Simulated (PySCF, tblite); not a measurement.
# C₆H₄F₂: changes of charge

Aim: compute the changes of charge of C₆H₄F₂ (`Fc1ccc(F)cc1`).

Computed with tblite 0.8.0 and PySCF 2.14.0 and routines of our own; the level stands in each step. Atoms count from 0.

## 1. The starting structure

12 atoms, charge 0, multiplicity 1; geometry from: start built from the parent or by distance geometry.

## 2. Geometry optimisation with GFN2-xTB

The job: settings as JSON, then the geometry in Å.

```
{"job": {"kind": "relax", "xc": "GFN2-xTB", "basis": "xTB"}, "charge": 0, "multiplicity": 1}
F      2.753200     0.194400    -0.133000
C      1.374200     0.121200    -0.087600
C      0.608700     1.227700    -0.021300
C     -0.799200     1.169500     0.019700
C     -1.365300    -0.113000     0.074900
F     -2.723900    -0.193300     0.117800
C     -0.612200    -1.262400     0.014400
C      0.780000    -1.133500    -0.034000
H      1.104600     2.204800    -0.046800
H     -1.410200     2.055200     0.076300
H     -1.116300    -2.232000     0.039300
H      1.409000    -2.039900    -0.071800
```

The run is started by

```console
$ OMP_NUM_THREADS=1 python redox_run.py task.json out
```

The driver reads the jobs from task.json and runs them one after another.

Log:

```text
step      E/eV     max force
  0    -662.12162    2.654
  1    -662.21026    1.354
  2    -662.24686    0.550
  3    -662.26478    0.333
  4    -662.27089    0.237
  5    -662.27201    0.080
  6    -662.27241    0.052
  7    -662.27283    0.064
  8    -662.27296    0.040
  9    -662.27299    0.011
 10    -662.27300    0.010
```

The steps of the relaxation:

```
step  energy from step 0 (eV)  largest force (eV/Å)
   0                   0.0000                2.6537
   1                  -0.0886                1.3536
   2                  -0.1252                0.5505
   3                  -0.1432                0.3333
   4                  -0.1493                0.2370
   5                  -0.1504                0.0798
   6                  -0.1508                0.0518
   7                  -0.1512                0.0644
   8                  -0.1513                0.0397
   9                  -0.1514                0.0107
  10                  -0.1514                0.0100
```

Distances of close pairs at the start and the end, largest changes first:

```
  bond  before (Å)  after (Å)  change (Å)
 C1–C2       1.347      1.384      +0.037
 F0–C1       1.382      1.347      -0.034
 C2–C3       1.410      1.383      -0.027
C7–H11       1.104      1.078      -0.026
 C3–C4       1.403      1.384      -0.019
 C2–H8       1.096      1.078      -0.018
 C6–C7       1.399      1.383      -0.016
C6–H10       1.093      1.078      -0.015
```

The next job starts from the end point, and lists it.

## 3. Harmonic vibrations with GFN2-xTB

The job: settings as JSON, then the geometry in Å.

```
{"job": {"kind": "ir", "xc": "GFN2-xTB", "basis": "xTB"}, "charge": 0, "multiplicity": 1}
F      2.697399     0.193925    -0.133380
C      1.355039     0.097049    -0.069419
C      0.602598     1.257813    -0.029298
C     -0.775478     1.159365     0.035945
C     -1.355142    -0.097394     0.057933
F     -2.697608    -0.194468     0.120102
C     -0.602356    -1.258198     0.019347
C      0.775767    -1.159632    -0.043902
H      1.095072     2.216794    -0.048155
H     -1.397326     2.039388     0.070963
H     -1.094643    -2.217136     0.040356
H      1.399075    -2.038876    -0.072545
```

Log:

```text
mode    cm-1     km/mol
  1     147.4      7.33
  2     327.2     13.68
  3     365.1      0.00
  4     384.5      0.00
  5     408.5      0.00
  6     418.9      0.00
  7     483.7      0.00
  8     609.7      0.00
  9     656.9      0.00
 10     720.6     64.67
 11     817.4     78.68
 12     865.7      0.00
 13     870.1      0.00
 14     902.7      0.00
 15     917.0      0.00
 16    1012.9     21.57
 17    1105.8      2.00
 18    1153.0      0.00
 19    1171.7    204.94
 20    1240.1      0.00
 21    1269.9      0.00
 22    1325.0      0.00
 23    1416.2      8.63
 24    1476.5    236.29
 25    1594.6      0.00
 26    1602.4      0.00
 27    3110.4      0.19
 28    3111.7      8.12
 29    3119.7     10.54
 30    3120.7      0.31
ZPE 213.688  H(298)-E 232.473  G(298)-E 137.475 kJ/mol  S 318.63 J/(mol K)
```

Which atoms move in the most intense modes:

```
cm⁻¹  km/mol                                 atoms
 327    13.7                      F5 33 %, F0 33 %
 721    64.7    F5 24 %, F0 24 %, C7 11 %, C2 11 %
 817    78.7  H10 16 %, H9 16 %, H11 16 %, H8 16 %
1013    21.6    C2 15 %, C6 15 %, C7 15 %, C3 15 %
1172   204.9                      C4 21 %, C1 21 %
1416     8.6    C4 15 %, C1 15 %, C7 14 %, C3 14 %
1476   236.3    C4 17 %, C1 17 %, C6 11 %, C2 11 %
3120    10.5  H9 33 %, H8 28 %, H10 16 %, H11 15 %
```

## 4. Optimising the geometry at PBE0-D3(BJ)/ma-def2-SVP

The job, as its differences from that of step 3:

```diff
@@ -1,2 +1,2 @@
-{"job": {"kind": "ir", "xc": "GFN2-xTB", "basis": "xTB"}, "charge": 0, "multiplicity": 1}
+{"job": {"xc": "PBE0", "basis": "ma-def2-SVP", "d3": "d3bj", "grid": 1, "kind": "geom"}, "charge": 0, "multiplicity": 1}
 F      2.697399     0.193925    -0.133380
```

Log:

```text
step   0  E = -429.96708836  max force = 0.012579
step   1  E = -429.96800331  max force = 0.001266
step   2  E = -429.96802259  max force = 0.000393
step   3  E = -429.96800654  max force = 0.000954
step   4  E = -429.96802649  max force = 0.000307
optimisation converged
```

Wall time 72 s (1 thread of Arm Neoverse N1, shared host).

Step by step:

```
step  energy from step 0 (eV)  largest force component (eV/Å)
   0                   0.0000                          0.6468
   1                  -0.0249                          0.0651
   2                  -0.0254                          0.0202
   3                  -0.0250                          0.0491
   4                  -0.0255                          0.0158
```

Distances of close pairs at the start and the end, largest changes first:

```
  bond  before (Å)  after (Å)  change (Å)
 C3–H9       1.078      1.091      +0.013
C6–H10       1.078      1.091      +0.013
C7–H11       1.078      1.091      +0.013
 C2–H8       1.078      1.091      +0.013
 C6–C7       1.383      1.394      +0.011
 C2–C3       1.383      1.394      +0.011
 C4–F5       1.347      1.338      -0.009
 F0–C1       1.347      1.338      -0.009
```

The final coordinates are the input of the step that follows.

```
                         at the end point                value
  point group (found at 0.08 Å tolerance)                  D2h
rotational constants (GHz, main isotopes)  5.649, 1.429, 1.140
                        dipole moment (D)                 0.00
```

## 5. Single point (C₆H₄F₂): wB97X-D3(BJ)/ma-def2-TZVP

Geometry: PBE0-D3(BJ)/ma-def2-SVP.

The job: settings as JSON, then the geometry in Å.

```
{"job": {"kind": "sp", "xc": "wB97X", "basis": "ma-def2-TZVP", "d3": "d3bj", "grid": 2}, "charge": 0, "multiplicity": 1}
F      2.670241     0.314676    -0.338484
C      1.351464     0.159027    -0.174888
C      0.548252     1.287502    -0.063367
C     -0.825244     1.125911     0.110149
C     -1.351000    -0.159265     0.166304
F     -2.669815    -0.314954     0.329548
C     -0.547782    -1.287741     0.054831
C      0.825714    -1.126157    -0.118642
H      1.000425     2.279195    -0.114014
H     -1.489558     1.986643     0.201448
H     -0.999992    -2.279429     0.105241
H      1.489977    -1.986902    -0.210203
```

Log:

```text
coarse grid: 11168 points
cycle   1  E = -430.9389064865  dE =  1.795e+00  |g| = 6.717e-01  |ddm| = 3.413e+00
cycle   2  E = -430.9522409963  dE = -1.333e-02  |g| = 7.093e-01  |ddm| = 1.015e+00
cycle   3  E = -431.0223245563  dE = -7.008e-02  |g| = 6.353e-02  |ddm| = 4.362e-01
cycle   4  E = -431.0230270491  dE = -7.025e-04  |g| = 2.527e-02  |ddm| = 1.205e-01
cycle   5  E = -431.0231623495  dE = -1.353e-04  |g| = 8.438e-03  |ddm| = 3.695e-02
cycle   6  E = -431.0231781097  dE = -1.576e-05  |g| = 8.711e-04  |ddm| = 8.772e-03
cycle   7  E = -431.0231785281  dE = -4.184e-07  |g| = 3.227e-04  |ddm| = 3.495e-03
final grid: 111944 points
cycle   8  E = -431.0116924166  dE = -7.097e-05  |g| = 5.770e-03  |ddm| = 1.031e-01
cycle   9  E = -431.0116931914  dE = -7.748e-07  |g| = 5.331e-03  |ddm| = 9.028e-03
cycle  10  E = -431.0116966622  dE = -3.471e-06  |g| = 6.108e-04  |ddm| = 2.603e-03
cycle  11  E = -431.0116967214  dE = -5.915e-08  |g| = 1.905e-04  |ddm| = 7.996e-04
cycle  12  E = -431.0116967308  dE = -9.413e-09  |g| = 1.887e-05  |ddm| = 2.711e-04
converged SCF energy = -431.0116967308
```

Run time: 35 s. Hardware: 1 thread of Arm Neoverse N1, shared host; peak memory 1.2 GiB.

## 6. Single point (C6H4F2+ (doublet)): wB97X-D3(BJ)/ma-def2-TZVP

Geometry: PBE0-D3(BJ)/ma-def2-SVP, that of another charge or spin state.

The job, as its differences from that of step 5:

```diff
@@ -1,2 +1,2 @@
-{"job": {"kind": "sp", "xc": "wB97X", "basis": "ma-def2-TZVP", "d3": "d3bj", "grid": 2}, "charge": 0, "multiplicity": 1}
+{"job": {"kind": "sp", "xc": "wB97X", "basis": "ma-def2-TZVP", "d3": "d3bj", "grid": 2}, "charge": 1, "multiplicity": 2}
 F      2.670241     0.314676    -0.338484
```

Log:

```text
final grid: 111944 points
cycle   1  E = -430.6617605005  dE = -2.296e-02  |g| = 1.517e-01  |ddm| = 5.282e-01
cycle   2  E = -430.6671442238  dE = -5.384e-03  |g| = 1.102e-01  |ddm| = 2.236e-01
cycle   3  E = -430.6722376863  dE = -5.093e-03  |g| = 2.682e-02  |ddm| = 9.206e-02
cycle   4  E = -430.6724695363  dE = -2.318e-04  |g| = 5.965e-03  |ddm| = 1.524e-02
cycle   5  E = -430.6725298766  dE = -6.034e-05  |g| = 2.432e-03  |ddm| = 1.132e-02
cycle   6  E = -430.6725387688  dE = -8.892e-06  |g| = 8.605e-04  |ddm| = 3.955e-03
cycle   7  E = -430.6725397056  dE = -9.368e-07  |g| = 1.968e-04  |ddm| = 1.709e-03
cycle   8  E = -430.6725397583  dE = -5.267e-08  |g| = 5.279e-05  |ddm| = 6.543e-04
cycle   9  E = -430.6725397623  dE = -4.054e-09  |g| = 1.403e-05  |ddm| = 1.620e-04
converged SCF energy = -430.6725397623
```

Run time: 59 s. Hardware: 1 thread of Arm Neoverse N1, shared host; peak memory 1.6 GiB.

## 7. Optimising the geometry with GFN2-xTB

This step treats C6H4F2+ (doublet), labelled `F[C]1C=CC(=[F+])C=C1` (the label fixes atoms and charge, not where charge and spin sit).

The job: settings as JSON, then the geometry in Å.

```
{"job": {"kind": "relax", "xc": "GFN2-xTB", "basis": "xTB"}, "charge": 1, "multiplicity": 2}
F      2.686500     0.308600    -0.343800
C      1.340700     0.167700    -0.197900
C      0.565700     1.279900    -0.060200
C     -0.827700     1.140500     0.089500
C     -1.354200    -0.163100     0.177600
F     -2.680800    -0.316700     0.320800
C     -0.547400    -1.281900     0.043800
C      0.837200    -1.117100    -0.113600
H      1.009400     2.272400    -0.115200
H     -1.498900     1.984000     0.206800
H     -1.006900    -2.283400     0.098400
H      1.481500    -1.993600    -0.210300
```

Log:

```text
step      E/eV     max force
  0    -647.55077    3.128
  1    -647.76453    1.275
  2    -647.79797    0.417
  3    -647.80874    0.362
  4    -647.81998    0.219
  5    -647.82234    0.115
  6    -647.82369    0.071
  7    -647.82436    0.057
  8    -647.82456    0.026
  9    -647.82460    0.013
 10    -647.82462    0.012
 11    -647.82463    0.014
 12    -647.82464    0.011
 13    -647.82465    0.006
```

Along the way:

```
step  energy from step 0 (eV)  largest force (eV/Å)
   0                   0.0000                3.1283
   1                  -0.2138                1.2752
   2                  -0.2472                0.4168
   3                  -0.2580                0.3618
   4                  -0.2692                0.2188
   5                  -0.2716                0.1147
   6                  -0.2729                0.0708
   7                  -0.2736                0.0566
   8                  -0.2738                0.0257
   9                  -0.2738                0.0134
  10                  -0.2738                0.0118
  11                  -0.2739                0.0136
  12                  -0.2739                0.0113
  13                  -0.2739                0.0064
```

Distances of close pairs at the start and the end, largest changes first:

```
  bond  before (Å)  after (Å)  change (Å)
 F0–C1       1.361      1.301      -0.060
 C1–C2       1.363      1.418      +0.055
 C4–F5       1.343      1.301      -0.043
 C2–C3       1.408      1.368      -0.040
 C1–C7       1.383      1.418      +0.035
 C6–C7       1.403      1.368      -0.035
 C4–C6       1.386      1.418      +0.032
C6–H10       1.103      1.082      -0.022
```

The final coordinates are the input of the step that follows.

## 8. Infrared spectrum with GFN2-xTB

The job: settings as JSON, then the geometry in Å.

```
{"job": {"kind": "ir", "xc": "GFN2-xTB", "basis": "xTB"}, "charge": 1, "multiplicity": 2}
F      2.630566     0.306558    -0.341605
C      1.348926     0.156806    -0.179032
C      0.534619     1.311767    -0.065247
C     -0.814006     1.154758     0.105223
C     -1.348221    -0.157306     0.159609
F     -2.630268    -0.306517     0.319140
C     -0.533783    -1.312296     0.047805
C      0.814947    -1.155244    -0.121579
H      0.995177     2.289271    -0.114572
H     -1.481307     2.000921     0.199413
H     -0.993971    -2.289913     0.098092
H      1.482400    -2.001670    -0.211377
```

Log:

```text
mode    cm-1     km/mol
  1     115.5      6.44
  2     259.7      0.00
  3     336.3      0.01
  4     341.7     20.68
  5     409.7      0.00
  6     412.4      0.00
  7     465.4      1.18
  8     579.0      0.00
  9     684.1      0.00
 10     690.1      0.00
 11     729.2     18.79
 12     853.6    130.19
 13     864.1      0.00
 14     916.3      0.00
 15     920.8      0.00
 16     963.7      6.53
 17    1093.1     16.88
 18    1130.4      0.01
 19    1191.3      0.01
 20    1217.9     66.97
 21    1321.9     44.71
 22    1325.6      0.03
 23    1344.8      0.00
 24    1417.8    525.46
 25    1447.0     13.73
 26    1585.7      0.01
 27    3078.3      3.81
 28    3078.9     33.32
 29    3088.3    105.88
 30    3091.2      0.52
ZPE 209.071  H(298)-E 228.647  G(298)-E 130.303 kJ/mol  S 329.85 J/(mol K)
```

Which atoms move in the most intense modes:

```
cm⁻¹  km/mol                                 atoms
 342    20.7                      F0 33 %, F5 33 %
 729    18.8    F0 21 %, F5 21 %, C3 11 %, C2 11 %
 854   130.2  H8 15 %, H9 15 %, H11 15 %, H10 15 %
1218    67.0                      C1 13 %, C4 13 %
1322    44.7                      C1 33 %, C4 31 %
1418   525.5                      C4 24 %, C1 24 %
3079    33.3                    H10 38 %, H11 37 %
3088   105.9  H8 28 %, H9 25 %, H11 20 %, H10 20 %
```

## 9. Optimising the geometry at PBE0-D3(BJ)/ma-def2-SVP

This step treats C₆H₄F₂+ (doublet), labelled `F[C]1C=CC(=[F+])C=C1` (the label fixes atoms and charge, not where charge and spin sit).

The job, as its differences from that of step 8:

```diff
@@ -1,2 +1,2 @@
-{"job": {"kind": "ir", "xc": "GFN2-xTB", "basis": "xTB"}, "charge": 1, "multiplicity": 2}
+{"job": {"xc": "PBE0", "basis": "ma-def2-SVP", "d3": "d3bj", "grid": 1, "kind": "geom"}, "charge": 1, "multiplicity": 2}
 F      2.630566     0.306558    -0.341605
```

Log:

```text
step   0  E = -429.63427575  max force = 0.013757
step   1  E = -429.62977573  max force = 0.011384
step   2  E = -429.63390614  max force = 0.007544
step   3  E = -429.63491959  max force = 0.004535
step   4  E = -429.63516064  max force = 0.000974
step   5  E = -429.63515725  max force = 0.000455
step   6  E = -429.63516801  max force = 0.000180
optimisation converged
```

Run time: 3 min. Hardware: 1 thread of Arm Neoverse N1, shared host.

Along the way: (the energy doesn't fall at every step)

```
step  energy from step 0 (eV)  largest force component (eV/Å)
   0                   0.0000                          0.7074
   1                   0.1225                          0.5854
   2                   0.0101                          0.3879
   3                  -0.0175                          0.2332
   4                  -0.0241                          0.0501
   5                  -0.0240                          0.0234
   6                  -0.0243                          0.0093
```

Close pairs (by a distance rule), those that changed most:

```
  bond  before (Å)  after (Å)  change (Å)
 F0–C1       1.301      1.288      -0.013
 C4–F5       1.301      1.288      -0.013
C7–H11       1.082      1.093      +0.011
C6–H10       1.082      1.093      +0.011
 C2–H8       1.082      1.093      +0.011
 C3–H9       1.082      1.093      +0.011
 C3–C4       1.418      1.425      +0.007
 C1–C2       1.418      1.425      +0.007
```

The next job starts from the end point, and lists it.

```
                         at the end point                value
  point group (found at 0.08 Å tolerance)                  D2h
rotational constants (GHz, main isotopes)  5.349, 1.486, 1.163
                                     ⟨S²⟩                0.761
```

## 10. Single point (C6H4F2): wB97X-D3(BJ)/ma-def2-TZVP

Geometry: PBE0-D3(BJ)/ma-def2-SVP, that of another charge or spin state.

The job: settings as JSON, then the geometry in Å.

```
{"job": {"kind": "sp", "xc": "wB97X", "basis": "ma-def2-TZVP", "d3": "d3bj", "grid": 2}, "charge": 0, "multiplicity": 1}
F      2.526888     0.305010     0.726330
C      1.298698     0.156318     0.368509
C      0.494807     1.321477     0.207940
C     -0.809791     1.164046    -0.170320
C     -1.297934    -0.157036    -0.385182
F     -2.526681    -0.304952    -0.741427
C     -0.493733    -1.322011    -0.225730
C      0.810870    -1.164591     0.152555
H      0.938294     2.303577     0.390040
H     -1.485697     2.011046    -0.312126
H     -0.937047    -2.304105    -0.408344
H      1.486927    -2.011572     0.293852
```

Log:

```text
coarse grid: 11168 points
cycle   1  E = -430.9316992341  dE =  1.848e+00  |g| = 6.610e-01  |ddm| = 3.350e+00
cycle   2  E = -430.9507571149  dE = -1.906e-02  |g| = 6.618e-01  |ddm| = 8.856e-01
cycle   3  E = -431.0117516561  dE = -6.099e-02  |g| = 6.234e-02  |ddm| = 3.687e-01
cycle   4  E = -431.0124143153  dE = -6.627e-04  |g| = 2.495e-02  |ddm| = 1.096e-01
cycle   5  E = -431.0125423776  dE = -1.281e-04  |g| = 8.614e-03  |ddm| = 3.448e-02
cycle   6  E = -431.0125583929  dE = -1.602e-05  |g| = 8.804e-04  |ddm| = 7.910e-03
cycle   7  E = -431.0125587741  dE = -3.812e-07  |g| = 3.628e-04  |ddm| = 2.945e-03
final grid: 111944 points
cycle   8  E = -430.9994146142  dE = -6.457e-05  |g| = 7.053e-03  |ddm| = 8.772e-02
cycle   9  E = -430.9994150824  dE = -4.682e-07  |g| = 6.865e-03  |ddm| = 9.240e-03
cycle  10  E = -430.9994208193  dE = -5.737e-06  |g| = 5.521e-04  |ddm| = 3.034e-03
cycle  11  E = -430.9994208755  dE = -5.620e-08  |g| = 1.799e-04  |ddm| = 7.844e-04
cycle  12  E = -430.9994208843  dE = -8.774e-09  |g| = 1.924e-05  |ddm| = 2.753e-04
converged SCF energy = -430.9994208843
```

Wall time 34 s (1 thread of Arm Neoverse N1, shared host); peak memory 1.2 GiB.

## 11. Single point (C6H4F2+ (doublet), F[C]1C=CC(=[F+])C=C1): wB97X-D3(BJ)/ma-def2-TZVP

Geometry: PBE0-D3(BJ)/ma-def2-SVP.

The job, as its differences from that of step 10:

```diff
@@ -1,2 +1,2 @@
-{"job": {"kind": "sp", "xc": "wB97X", "basis": "ma-def2-TZVP", "d3": "d3bj", "grid": 2}, "charge": 0, "multiplicity": 1}
+{"job": {"kind": "sp", "xc": "wB97X", "basis": "ma-def2-TZVP", "d3": "d3bj", "grid": 2}, "charge": 1, "multiplicity": 2}
 F      2.526888     0.305010     0.726330
```

Log:

```text
final grid: 111944 points
cycle   1  E = -430.6704037197  dE = -2.289e-02  |g| = 1.521e-01  |ddm| = 4.483e-01
cycle   2  E = -430.6759161264  dE = -5.512e-03  |g| = 1.083e-01  |ddm| = 2.057e-01
cycle   3  E = -430.6809042911  dE = -4.988e-03  |g| = 2.339e-02  |ddm| = 8.197e-02
cycle   4  E = -430.6810937131  dE = -1.894e-04  |g| = 5.965e-03  |ddm| = 1.312e-02
cycle   5  E = -430.6811548098  dE = -6.110e-05  |g| = 2.618e-03  |ddm| = 1.069e-02
cycle   6  E = -430.6811646830  dE = -9.873e-06  |g| = 8.737e-04  |ddm| = 4.187e-03
cycle   7  E = -430.6811656984  dE = -1.015e-06  |g| = 1.846e-04  |ddm| = 1.706e-03
cycle   8  E = -430.6811657453  dE = -4.693e-08  |g| = 4.632e-05  |ddm| = 6.299e-04
cycle   9  E = -430.6811657483  dE = -3.004e-09  |g| = 1.166e-05  |ddm| = 1.355e-04
converged SCF energy = -430.6811657483
```

Run time: 57 s. Hardware: 1 thread of Arm Neoverse N1, shared host; peak memory 1.6 GiB.

## 12. Single point (C₆H₄F₂): wB97X-D3(BJ)/ma-def2-TZVP in acetonitrile

Geometry: PBE0-D3(BJ)/ma-def2-SVP.

The job: settings as JSON, then the geometry in Å.

```
{"job": {"kind": "sp", "xc": "wB97X", "basis": "ma-def2-TZVP", "d3": "d3bj", "grid": 2, "solvent": "acetonitrile"}, "charge": 0, "multiplicity": 1}
F      2.670241     0.314676    -0.338484
C      1.351464     0.159027    -0.174888
C      0.548252     1.287502    -0.063367
C     -0.825244     1.125911     0.110149
C     -1.351000    -0.159265     0.166304
F     -2.669815    -0.314954     0.329548
C     -0.547782    -1.287741     0.054831
C      0.825714    -1.126157    -0.118642
H      1.000425     2.279195    -0.114014
H     -1.489558     1.986643     0.201448
H     -0.999992    -2.279429     0.105241
H      1.489977    -1.986902    -0.210203
```

Log:

```text
final grid: 111944 points
cycle   1  E = -431.0170474749  dE = -5.170e-04  |g| = 1.326e-02  |ddm| = 2.860e-01
cycle   2  E = -431.0170947102  dE = -4.724e-05  |g| = 8.612e-03  |ddm| = 7.026e-02
cycle   3  E = -431.0171078276  dE = -1.312e-05  |g| = 2.470e-03  |ddm| = 1.130e-02
cycle   4  E = -431.0171097664  dE = -1.939e-06  |g| = 1.114e-03  |ddm| = 1.147e-02
cycle   5  E = -431.0171100816  dE = -3.152e-07  |g| = 1.851e-04  |ddm| = 2.717e-03
cycle   6  E = -431.0171100902  dE = -8.591e-09  |g| = 6.331e-05  |ddm| = 4.393e-04
converged SCF energy = -431.0171100902
```

It took 28 s on 1 thread of Arm Neoverse N1, shared host; peak memory 1.7 GiB.

(Continued in part 2 of 3.)
